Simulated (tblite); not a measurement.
**IPEA1-xTB run of CH6ClGeN (SMILES C[NH][GeH2][Cl])**

Aim: the vertical ionisation energy of CH6ClGeN at IPEA1-xTB, from 2 runs. Input form: a Python script.

The calculation is run with tblite 0.8.0.

33 further runs of the same task are left out: 33 set aside as unsound or not needed.

## (1) The structure to begin with

CH6ClGeN: 10 atoms, total charge 0, spin state singlet. As SMILES, `C[NH][GeH2][Cl]`. Geometry: relaxed at PBE0-D4/def2-TZVP. This is one conformer, not always the lowest.

Bond lengths: C1–N2 1.452 Å, N2–Ge3 1.813 Å, Ge3–Cl4 2.179 Å, C1–H5 1.097 Å, C1–H6 1.093 Å, C1–H7 1.093 Å, N2–H8 1.010 Å, Ge3–H9 1.531 Å, Ge3–H10 1.530 Å. Some angles: C1–N2–Ge3 119.8°, N2–Ge3–Cl4 112.1°, C1–N2–H8 112.3°, Ge3–N2–H8 113.7°, N2–C1–H5 114.0°, N2–C1–H6 110.1°, N2–C1–H7 109.5°, N2–Ge3–H9 108.6°, N2–Ge3–H10 109.0°, Cl4–Ge3–H9 105.3°.

## (2) Energy and forces at IPEA1-xTB

Contents of script.py:

```python
import json
import numpy as np
from tblite.interface import Calculator

symbols = ["C", "N", "Ge", "Cl", "H", "H", "H", "H", "H", "H"]
numbers = np.array([6, 7, 32, 17, 1, 1, 1, 1, 1, 1])
positions = np.array([  # bohr
    [0.159115, 1.913537, -1.866671],
    [-1.189394, 0.810315, 0.253223],
    [0.267018, -1.696596, 2.080022],
    [1.036137, -5.032152, -0.210138],
    [0.263995, 0.681624, -3.530764],
    [-0.734914, 3.688934, -2.428865],
    [2.093439, 2.360646, -1.296919],
    [-3.030176, 0.498321, -0.144186],
    [2.856699, -0.787638, 2.995027],
    [-1.564882, -2.533745, 4.155130],
])

calculator = Calculator("IPEA1-xTB", numbers, positions, charge=0, uhf=0)
calculator.set("accuracy", 0.1)
calculator.add("spin-polarization", 1.0)
result = calculator.singlepoint()

print(f"total energy: {result.get('energy') * 627.5095:.8f} kcal/mol")
eps = np.atleast_2d(result.get("orbital-energies")) * 27.211386
occ = np.atleast_2d(result.get("orbital-occupations"))
filled = occ.sum(axis=0) if eps.shape[0] == 1 else occ[0]
homo = np.nonzero(filled > 0.5)[0].max()
print("  MO   occupation   energy/eV")
for i in range(max(0, homo - 4), min(eps.shape[1], homo + 5)):
    print(f"{i + 1:4d} {filled[i]:10.4f} {eps[0, i]:12.4f}")
mu = result.get("dipole") * 2.541746
print(f"dipole: {np.linalg.norm(mu):.4f} D, components " + " ".join(f"{c:.4f}" for c in mu))
q = result.get("charges")
g = result.get("gradient")
print("atom     charge      dE/dx        dE/dy        dE/dz   (Eh/bohr)")
for i, s in enumerate(symbols):
    print(f"{s:<2}{i + 1:<3} {q[i]:9.4f} {g[i, 0]:12.7f} {g[i, 1]:12.7f} {g[i, 2]:12.7f}")
print(f"gradient norm {np.linalg.norm(g):.6f} Eh/bohr")
out = {k: np.asarray(result.get(k)).tolist() for k in ("energy", "gradient", "charges", "dipole", "orbital-energies", "orbital-occupations")}
out.update(symbols=symbols, positions=(positions * 0.529177210903).tolist())
json.dump(out, open("results.json", "w"))
```

Started as:

```
$ python script.py
```

The program printed:

```text
------------------------------------------------------------
  cycle        total energy    energy error   density error
------------------------------------------------------------
      1     -16.17228488411  -1.6322304E+01   3.1492651E-01
      2     -16.26633489813  -9.4050014E-02   1.7092315E-01
      3     -16.24315708035   2.3177818E-02   1.0078390E-01
      4     -16.27987594817  -3.6718868E-02   2.9551377E-02
      5     -16.29147106397  -1.1595116E-02   6.1459065E-03
      6     -16.29175107231  -2.8000834E-04   2.2304052E-03
      7     -16.29176337809  -1.2305780E-05   1.0138710E-03
      8     -16.29176872617  -5.3480801E-06   1.9388724E-04
      9     -16.29176890742  -1.8124758E-07   3.9380380E-05
     10     -16.29176891629  -8.8721777E-09   7.8452791E-06
     11     -16.29176891657  -2.8115466E-10   3.0085238E-06
     12     -16.29176891664  -7.0205175E-11   4.6557804E-07
------------------------------------------------------------

 total:                                   0.024 sec
total energy: -10223.23976700 kcal/mol
  MO   occupation   energy/eV
   9     1.0000     -14.2931
  10     1.0000     -14.0360
  11     1.0000     -13.4228
  12     1.0000     -13.3710
  13     1.0000     -11.7315
  14     0.0000      -6.6235
  15     0.0000      -5.4683
  16     0.0000      -4.0703
  17     0.0000      -3.7655
dipole: 2.8412 D, components -1.2199 2.5036 -0.5625
atom     charge      dE/dx        dE/dy        dE/dz   (Eh/bohr)
C 1      0.0173   -0.0036753   -0.0079067    0.0073391
N 2     -0.2585   -0.0036940   -0.0019898   -0.0092452
Ge3     -0.1264   -0.0112798    0.0122979   -0.0179467
Cl4     -0.0429    0.0020772   -0.0107136   -0.0068314
H 5      0.0486    0.0017005    0.0022219    0.0013671
H 6      0.0435    0.0014821    0.0015778    0.0000757
H 7      0.0548   -0.0036946    0.0006663   -0.0011402
H 8      0.1925    0.0120274    0.0010395    0.0059682
H 9      0.0339    0.0237581    0.0100999    0.0046920
H 10     0.0373   -0.0187016   -0.0072932    0.0157215
gradient norm 0.050488 Eh/bohr
```

Run time: 0.32 s. Hardware: 1 thread of Intel Xeon at 2.50GHz (Skylake/Cascade Lake), shared host.

## (3) The doublet cation, same level

Contents of run.py:

```python
import json
import numpy as np
from tblite.interface import Calculator
from tblite.interface import symbols_to_numbers

geometry = """
C      0.084200     1.012600    -0.987800
N     -0.629400     0.428800     0.134000
Ge     0.141300    -0.897800     1.100700
Cl     0.548300    -2.662900    -0.111200
H      0.139700     0.360700    -1.868400
H     -0.388900     1.952100    -1.285300
H      1.107800     1.249200    -0.686300
H     -1.603500     0.263700    -0.076300
H      1.511700    -0.416800     1.584900
H     -0.828100    -1.340800     2.198800
"""
lines = [l.split() for l in geometry.strip().splitlines()]
symbols = [l[0] for l in lines]
numbers = np.array(symbols_to_numbers(symbols))
positions = np.array([l[1:4] for l in lines], float) / 0.52917721

calc = Calculator("IPEA1-xTB", numbers, positions, charge=1, uhf=1)
calc.set("accuracy", 0.1)
calc.add("spin-polarization", 1.0)
result = calc.singlepoint()

print(f"Total energy: {result.get('energy'):.8f} Eh")
eps = np.atleast_2d(result.get("orbital-energies")) * 27.211386
occ = np.atleast_2d(result.get("orbital-occupations"))
filled = occ.sum(axis=0) if eps.shape[0] == 1 else occ[0]
homo = np.nonzero(filled > 0.5)[0].max()
print("  MO   occupation   energy/eV")
for i in range(max(0, homo - 4), min(eps.shape[1], homo + 5)):
    print(f"{i + 1:4d} {filled[i]:10.4f} {eps[0, i]:12.4f}")
mu = result.get("dipole") * 2.541746
print(f"|mu|: {np.linalg.norm(mu):.4f} D, components " + " ".join(f"{c:.4f}" for c in mu))
q = result.get("charges")
g = result.get("gradient")
print("atom     charge      dE/dx        dE/dy        dE/dz   (Eh/bohr)")
for i, s in enumerate(symbols):
    print(f"{s:<2}{i + 1:<3} {q[i]:9.4f} {g[i, 0]:12.7f} {g[i, 1]:12.7f} {g[i, 2]:12.7f}")
print(f"gradient norm {np.linalg.norm(g):.6f} Eh/bohr")
out = {k: np.asarray(result.get(k)).tolist() for k in ("energy", "gradient", "charges", "dipole", "orbital-energies", "orbital-occupations")}
out.update(symbols=symbols, positions=(positions * 0.529177210903).tolist())
json.dump(out, open("results.json", "w"))
```

Started as:

```
$ python run.py
```

The program printed:

```text
------------------------------------------------------------
  cycle        total energy    energy error   density error
------------------------------------------------------------
      1     -15.32836230788  -1.5478381E+01   3.5909720E-01
      2     -15.50930526893  -1.8094296E-01   2.3203369E-01
      3     -15.73756293415  -2.2825767E-01   1.2627632E-01
      4     -15.69495181279   4.2611121E-02   7.8862613E-02
      5     -15.75698630092  -6.2034488E-02   3.0940867E-02
      6     -15.76320727661  -6.2209757E-03   1.3936596E-02
      7     -15.76375422460  -5.4694799E-04   1.0536038E-02
      8     -15.76402867561  -2.7445101E-04   4.9958626E-03
      9     -15.76412213785  -9.3462237E-05   9.3192020E-04
     10     -15.76412216660  -2.8749108E-08   8.8179657E-04
     11     -15.76412481562  -2.6490251E-06   1.6644942E-04
     12     -15.76412485731  -4.1688716E-08   7.9816421E-05
     13     -15.76412487578  -1.8470642E-08   1.7358808E-05
     14     -15.76412487678  -1.0019736E-09   4.1064392E-06
     15     -15.76412487683  -4.2877701E-11   1.7908109E-06
------------------------------------------------------------

 total:                                   0.033 sec
Total energy: -15.76412488 Eh
  MO   occupation   energy/eV
   9     1.0000     -18.7831
  10     1.0000     -18.5991
  11     1.0000     -18.0795
  12     1.0000     -17.7307
  13     1.0000     -17.5565
  14     0.0000     -11.5087
  15     0.0000     -10.3785
  16     0.0000      -8.7688
  17     0.0000      -8.5267
|mu|: 2.7447 D, components -1.9338 1.6004 -1.1103
atom     charge      dE/dx        dE/dy        dE/dz   (Eh/bohr)
C 1      0.0402    0.0041611   -0.0071386   -0.0333522
N 2     -0.0827   -0.0148068   -0.0104114    0.0552272
Ge3     -0.0193   -0.0306935    0.0391784   -0.0410984
Cl4      0.1612    0.0082714   -0.0240455   -0.0094441
H 5      0.1648    0.0076194    0.0021315    0.0001998
H 6      0.1450    0.0067982    0.0029731    0.0046623
H 7      0.1185   -0.0044905    0.0039416   -0.0013423
H 8      0.2665    0.0152500   -0.0055321    0.0016984
H 9      0.0971    0.0216332    0.0066862    0.0069165
H 10     0.1087   -0.0137425   -0.0077832    0.0165328
gradient norm 0.104817 Eh/bohr
```

Wall time 0.31 s (1 thread of Intel Xeon at 2.50GHz (Skylake/Cascade Lake), shared host).

## (4) Outcome

At IPEA1-xTB:

| quantity | value |
| --- | --- |
| singlet CH6ClGeN: total energy | -16.29177 Eh |
| singlet CH6ClGeN: dipole moment | 2.84 D |
| singlet CH6ClGeN: HOMO energy | -11.73 eV |
| singlet CH6ClGeN: LUMO energy | -6.62 eV |
| singlet CH6ClGeN: HOMO–LUMO gap | 5.11 eV |
| singlet CH6ClGeN: largest force on an atom | 1.349 eV/Å |
| doublet cation: total energy | -15.76412 Eh |
| doublet cation: HOMO energy (as the program lists it) | -17.56 eV |
| doublet cation: LUMO energy (as the program lists it) | -11.51 eV |
| doublet cation: largest force on an atom | 3.319 eV/Å |
| vertical ionisation energy (to the doublet cation) | 14.358 eV |

Removing an electron at fixed nuclei costs 14.36 eV (1385 kJ/mol). The largest force (singlet CH6ClGeN) is 1.35 eV/Å: the shape isn't a stationary point for this species at this level. xTB total energies overstate such differences by several eV unless an empirical shift is taken off; none is applied here. Mulliken charges (singlet CH6ClGeN) run from -0.26 on N2 to +0.19 on H8. Mulliken charges (doublet cation) run from -0.08 on N2 to +0.27 on H8.
